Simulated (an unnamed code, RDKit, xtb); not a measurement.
# C6H2N2Se: which of the isomers drawn lies lowest?, part 2 of 2

Which of a sample of isomers of C6H2N2Se is the most stable in the gas at 298.15 K, and what are its properties? The sample is small against all isomers, and the most stable one of this formula need not be in it.

xtb, the unnamed code and PySCF; isolated molecules. The steps go on from the part before.

## 7. Harmonic analysis of the finalists

The lowest few in one piece go on as finalists. In this search the thermal terms come from GFN2-xTB at its own nearest minimum. The first, c601a:

Contents of start.xyz:

```xyz
11
c601a
C     -0.200175     4.323865     0.201718
C     -0.700729     3.017748     0.015866
C     -1.542799     2.312494     0.863068
C     -1.881447     1.016980     0.416865
C     -1.318414     0.654657    -0.798016
C     -1.478805    -0.568346    -1.483274
N      0.221489     5.403634     0.341955
N     -1.602227    -1.575082    -2.061737
Se    -0.249272     2.021741    -1.506788
H     -1.905751     2.742286     1.799001
H     -2.533933     0.339300     0.971333
```

On the command line:

```bash
xtb start.xyz --gfn 2 --ohess tight
```

Log, shortened:

```text
* xtb version 6.7.1
[...]
          :  # basis functions                  44          :
[...]
          :  # electrons                        42          :
[...]
          :  Hamiltonian                  GFN2-xTB          :
[...]
          :  net charge                          0          :
          :  unpaired electrons                  0          :
[...]
   *** convergence criteria satisfied after 13 iterations ***
[...]
   *** GEOMETRY OPTIMIZATION CONVERGED AFTER 12 ITERATIONS ***
[...]
   *** convergence criteria satisfied after 3 iterations ***
[...]
         ::                     SUMMARY                     ::
         :::::::::::::::::::::::::::::::::::::::::::::::::::::
         :: total energy             -22.773448189910 Eh    ::
         :: gradient norm              0.000393792434 Eh/a0 ::
         :: HOMO-LUMO gap              2.849425510804 eV    ::
         ::.................................................::
         :: SCC energy               -23.195833538701 Eh    ::
         :: -> isotropic ES            0.015849097162 Eh    ::
         :: -> anisotropic ES          0.004294081057 Eh    ::
         :: -> anisotropic XC          0.036781625394 Eh    ::
         :: -> dispersion             -0.011195762190 Eh    ::
         :: repulsion energy           0.422385348791 Eh    ::
         :: add. restraining           0.000000000000 Eh    ::
         :: total charge               0.000000000000 e     ::
         :::::::::::::::::::::::::::::::::::::::::::::::::::::
[...]
        21        2.0000           -0.4291383             -11.6774 (HOMO)
        22                         -0.3244238              -8.8280 (LUMO)
[...]
molecular dipole:
                 x           y           z       tot (Debye)
 q only:       -0.200      -0.049       0.294
   full:       -0.345      -0.084       0.506       1.572
molecular quadrupole (traceless):
[...]
          | TOTAL ENERGY              -22.773448189906 Eh   |
          | TOTAL ENTHALPY            -22.703426001672 Eh   |
          | TOTAL FREE ENERGY         -22.746342757748 Eh   |
          | GRADIENT NORM               0.000393721294 Eh/α |
[...]
```

## 8. Zero-point energy and free-energy terms

As xtb prints them, at 298.15 K, with its own treatment of low modes:

```csv
label,SMILES,spin,lowest mode (cm⁻¹),zero-point (kcal/mol),G − E (kcal/mol)
c601a,N#Cc1ccc(C#N)[se]1,singlet,68,38.1,17.0
c284a,N#Cc1c[se]c(C#N)c1,singlet,98,38.1,16.5
c081a,N#Cc1cc[se]c1C#N,singlet,92,38.1,16.5
c743a,N#Cc1c[se]cc1C#N,singlet,93,38.0,16.9
```

## 9. Energies at the top level

Each finalist gets a single point at CCSD(T)/def2-SVP + MP2/def2-TZVPP - MP2/def2-SVP.

c601a, CCSD(T)/def2-SVP:

Contents of input.yaml:

```yaml
crystal:
  periodic: [false, false, false]
  atoms:
    - {symbol: C, position_ang: [-0.200175, 4.323865, 0.201718]}
    - {symbol: C, position_ang: [-0.700729, 3.017748, 0.015866]}
    - {symbol: C, position_ang: [-1.542799, 2.312494, 0.863068]}
    - {symbol: C, position_ang: [-1.881447, 1.016980, 0.416865]}
    - {symbol: C, position_ang: [-1.318414, 0.654657, -0.798016]}
    - {symbol: C, position_ang: [-1.478805, -0.568346, -1.483274]}
    - {symbol: N, position_ang: [0.221489, 5.403634, 0.341955]}
    - {symbol: "N", position_ang: [-1.602227, -1.575082, -2.061737]}
    - {symbol: Se, position_ang: [-0.249272, 2.021741, -1.506788]}
    - {symbol: H, position_ang: [-1.905751, 2.742286, 1.799001]}
    - {symbol: H, position_ang: [-2.533933, 0.339300, 0.971333]}
basis:
  gaussian: {orbitals: def2-SVP}
correlation: {method: ccsd_t, frozen_orbitals: {"N": 1, H: 0, C: 1, Se: 9}}
```

On the command line:

```bash
dft run input.yaml --threads 2 --pin off --max-ram 5220MiB --events-out events.jsonl --progress --plain --runs-dir runs
```

Log, shortened:

```text
Warning: RAYON_NUM_THREADS=2 ignored (pool sized by the plan → 2); use --threads N
Functional definition: HF
  name "HF"
[...]
1572 factors; integrals over basis functions are off by at most 9.7e-4 eV
[...]
mean field -74464.00073814 eV, -2736.5015536142 hartree, gradient 5.6e-6 eV, S^2 0.000000; 0 other end points of the search recorded, 0 dependent functions left out; unrestricted orbitals would lower it
17 core orbitals not correlated: weight in the atoms' cores, before any rotation towards them, 1.000 or more for the frozen orbitals, at most 0.000 for the correlated occupied ones
reference -74464.00073814 eV, -2736.5015536142 hartree; 26, 26 occupied and 111, 111 virtual orbitals, 1572 factors
second order -35.73479544 eV of doubles, -0.00000000 eV of singles
cycle   1  -34.46186913 eV  change     1.3e0 eV  update   1.8e-1
[...]
cycle  11  -35.94930472 eV  change    4.8e-5 eV  update   2.1e-5
perturbative correction -1.71611166 eV, -0.0630659403 hartree
Total energy: -74501.66615452 eV, -2737.8857321356 hartree
```

Wall time 2 min (2 threads of Arm Neoverse V2, shared host); peak memory 1.5 GiB.

## 10. c601a at MP2/def2-TZVPP

input.yaml: that of step 9 with these lines changed.

```diff
@@ -15,3 +15,3 @@
 basis:
-  gaussian: {orbitals: def2-SVP}
-correlation: {method: ccsd_t, frozen_orbitals: {"N": 1, H: 0, C: 1, Se: 9}}
+  gaussian: {orbitals: def2-TZVPP}
+correlation: {method: mp2, frozen_orbitals: {"N": 1, H: 0, C: 1, Se: 9}}
```

On the command line:

```bash
dft run input.yaml --threads 2 --pin off --max-ram 5220MiB --events-out events.jsonl --progress --plain --runs-dir runs
```

Log:

```text
Warning: RAYON_NUM_THREADS=2 ignored (pool sized by the plan → 2); use --threads N
[... 2 set-up lines as earlier in the session ...]
  exchange = exact_x
  correlation = 0
2057 factors; integrals over basis functions are off by at most 9.1e-4 eV
mean field evaluation 1: about -74474.6377 eV, gradient 5.0e1 eV
mean field evaluation 2: about -74475.2597 eV, gradient 5.0e1 eV
mean field evaluation 4: about -74482.2984 eV, gradient 7.2e0 eV
mean field evaluation 8: about -74482.5331 eV, gradient 1.1e0 eV
mean field evaluation 16: about -74482.5417 eV, gradient 1.0e-6 eV
mean field -74482.54168992 eV, -2737.1829210246 hartree, gradient 1.3e-6 eV, S^2 0.000000; 0 other end points of the search recorded, 0 dependent functions left out; unrestricted orbitals would lower it
17 core orbitals not correlated: weight in the atoms' cores, before any rotation towards them, 1.000 or more for the frozen orbitals, at most 0.000 for the correlated occupied ones
reference -74482.54168992 eV, -2737.1829210246 hartree; 26, 26 occupied and 281, 281 virtual orbitals, 2057 factors
second order -42.73156136 eV of doubles, -0.00000000 eV of singles
Total energy: -74525.27325128 eV, -2738.7532769400 hartree
```

Wall time 26 s (2 threads of Arm Neoverse V2, shared host); peak memory 1.2 GiB.

## 11. c284a at CCSD(T)/def2-SVP

Contents of input.yaml:

```yaml
basis:
  gaussian:
    orbitals: def2-SVP
crystal:
  periodic: [false, false, false]
  atoms:
    - {symbol: C, position_ang: [0.590872, 3.220609, 0.497604]}
    - {symbol: C, position_ang: [-0.501886, 2.309179, 0.395050]}
    - {symbol: C, position_ang: [-1.052151, 1.679516, 1.501179]}
    - {symbol: C, position_ang: [-2.157872, 1.073416, -0.743621]}
    - {symbol: C, position_ang: [-2.954788, 0.551882, -1.785152]}
    - {symbol: C, position_ang: [-1.116842, 1.971732, -0.851202]}
    - {symbol: N, position_ang: [1.483356, 3.965440, 0.579043]}
    - {symbol: "N", position_ang: [-3.625778, 0.108214, -2.631073]}
    - {symbol: Se, position_ang: [-2.445530, 0.565394, 1.046876]}
    - {symbol: H, position_ang: [-0.732284, 1.797872, 2.536980]}
    - {symbol: H, position_ang: [-0.793713, 2.386783, -1.807643]}
correlation:
  method: ccsd_t
  frozen_orbitals: {"N": 1, H: 0, C: 1, Se: 9}
```

On the command line:

```bash
dft run input.yaml --threads 2 --pin off --max-ram 5220MiB --events-out events.jsonl --progress --plain --runs-dir runs
```

Log, shortened:

```text
Warning: RAYON_NUM_THREADS=2 ignored (pool sized by the plan → 2); use --threads N
[... 2 set-up lines as earlier in the session ...]
[...]
1572 factors; integrals over basis functions are off by at most 1.5e-3 eV
[...]
mean field -74464.07090175 eV, -2736.5041320792 hartree, gradient 4.6e-6 eV, S^2 0.000000; 0 other end points of the search recorded, 0 dependent functions left out; unrestricted orbitals would lower it
17 core orbitals not correlated: weight in the atoms' cores, before any rotation towards them, 1.000 or more for the frozen orbitals, at most 0.000 for the correlated occupied ones
reference -74464.07090175 eV, -2736.5041320792 hartree; 26, 26 occupied and 111, 111 virtual orbitals, 1572 factors
second order -35.63302623 eV of doubles, -0.00000000 eV of singles
cycle   1  -34.43225889 eV  change     1.2e0 eV  update   1.7e-1
[...]
cycle  11  -35.90627658 eV  change    4.3e-5 eV  update   1.5e-5
perturbative correction -1.70155494 eV, -0.0625309908 hartree
Total energy: -74501.67873327 eV, -2737.8861943961 hartree
```

Run time: 2 min. Hardware: 2 threads of Arm Neoverse V2, shared host; peak memory 1.5 GiB.

For c601a, c284a, c081a, c743a the log finds that unrestricted Hartree-Fock orbitals lie lower, a sign to watch the closed-shell reference there.

## 12. Putting it together

Energies in kcal/mol from c284a; G adds the thermal terms to the CCSD(T)/def2-SVP + MP2/def2-TZVPP - MP2/def2-SVP energy. The columns left of the relaxed level are at the tight-binding geometries.

```csv
label,SMILES,spin,GFN2-xTB,HF/STO-3G,r2SCAN-D4/def2-SVP,"r2SCAN-D4/def2-SVP, relaxed",HF/def2-SVP,MP2/def2-SVP,CCSD(T)/def2-SVP + MP2/def2-TZVPP - MP2/def2-SVP,G,share at equilibrium,T1
c284a,N#Cc1c[se]c(C#N)c1,singlet,0.0,0.0,0.0,0.0,0.0,0.0,0.0,0.0,65.0 %,0.014
c601a,N#Cc1ccc(C#N)[se]1,singlet,-0.5,0.7,-1.1,-1.1,1.6,-0.7,0.3,0.8,15.7 %,0.014
c081a,N#Cc1cc[se]c1C#N,singlet,0.3,1.2,0.7,0.7,2.7,0.1,1.1,1.1,10.0 %,0.013
c743a,N#Cc1c[se]cc1C#N,singlet,0.7,0.6,1.8,1.8,1.2,0.7,0.8,1.2,9.2 %,0.013
```

Lowest found: c284a, `N#Cc1c[se]c(C#N)c1`, a singlet. Bond lengths: C1–C2 1.427 Å, C2–C3 1.387 Å, C4–C5 1.411 Å, C2–C6 1.430 Å, C4–C6 1.379 Å, C1–N7 1.165 Å, C5–N8 1.167 Å, C3–Se9 1.841 Å, C4–Se9 1.883 Å, C3–H10 1.091 Å, C6–H11 1.092 Å. Some angles: C1–C2–C3 122.5°, C1–C2–C6 122.9°, C3–C2–C6 114.7°, C2–C1–N7 179.9°, C2–C3–Se9 112.2°, C4–C5–N8 178.9°, C5–C4–C6 127.5°, C5–C4–Se9 121.0°, C6–C4–Se9 111.4°, C2–C6–C4 114.2°.

```xyz
11

C     0.5909    3.2206    0.4976
C    -0.5019    2.3092    0.3951
C    -1.0522    1.6795    1.5012
C    -2.1579    1.0734   -0.7436
C    -2.9548    0.5519   -1.7852
C    -1.1168    1.9717   -0.8512
N     1.4834    3.9654    0.5790
N    -3.6258    0.1082   -2.6311
Se   -2.4455    0.5654    1.0469
H    -0.7323    1.7979    2.5370
H    -0.7937    2.3868   -1.8076
```

## 13. What came out

The summary covers parts 1 to 2.

| quantity | value |
| --- | --- |
| lowest structure found | N#Cc1c[se]c(C#N)c1, singlet |
| next finalist | N#Cc1ccc(C#N)[se]1, singlet, 0.8 kcal/mol higher in G |
| share at equilibrium, among the finalists | 65.0 % |
| funnel | 4 starts, 4 minima at GFN2-xTB, 7 screening runs, 4 relaxed, 4 ranked |

In words: The lowest structure found is `N#Cc1c[se]c(C#N)c1`. Its margin of 0.8 kcal/mol is inside the likely error of CCSD(T)/def2-SVP + MP2/def2-TZVPP - MP2/def2-SVP with harmonic terms (about 1.5 kcal/mol), so the order of the first two is not settled. HF/STO-3G and HF/def2-SVP already put its bonding pattern lowest among the structures in one piece; GFN2-xTB, r2SCAN-D4/def2-SVP, r2SCAN-D4/def2-SVP, relaxed and MP2/def2-SVP favour the singlet N#Cc1ccc(C#N)[se]1. Lowest found is not proven lowest: the search is finite, and each finalist counts with one conformer. Patterns outside the rules of the enumeration were met only by chance. The lowest isomer need not be the one that is made and kept in a bottle, which depends on barriers.
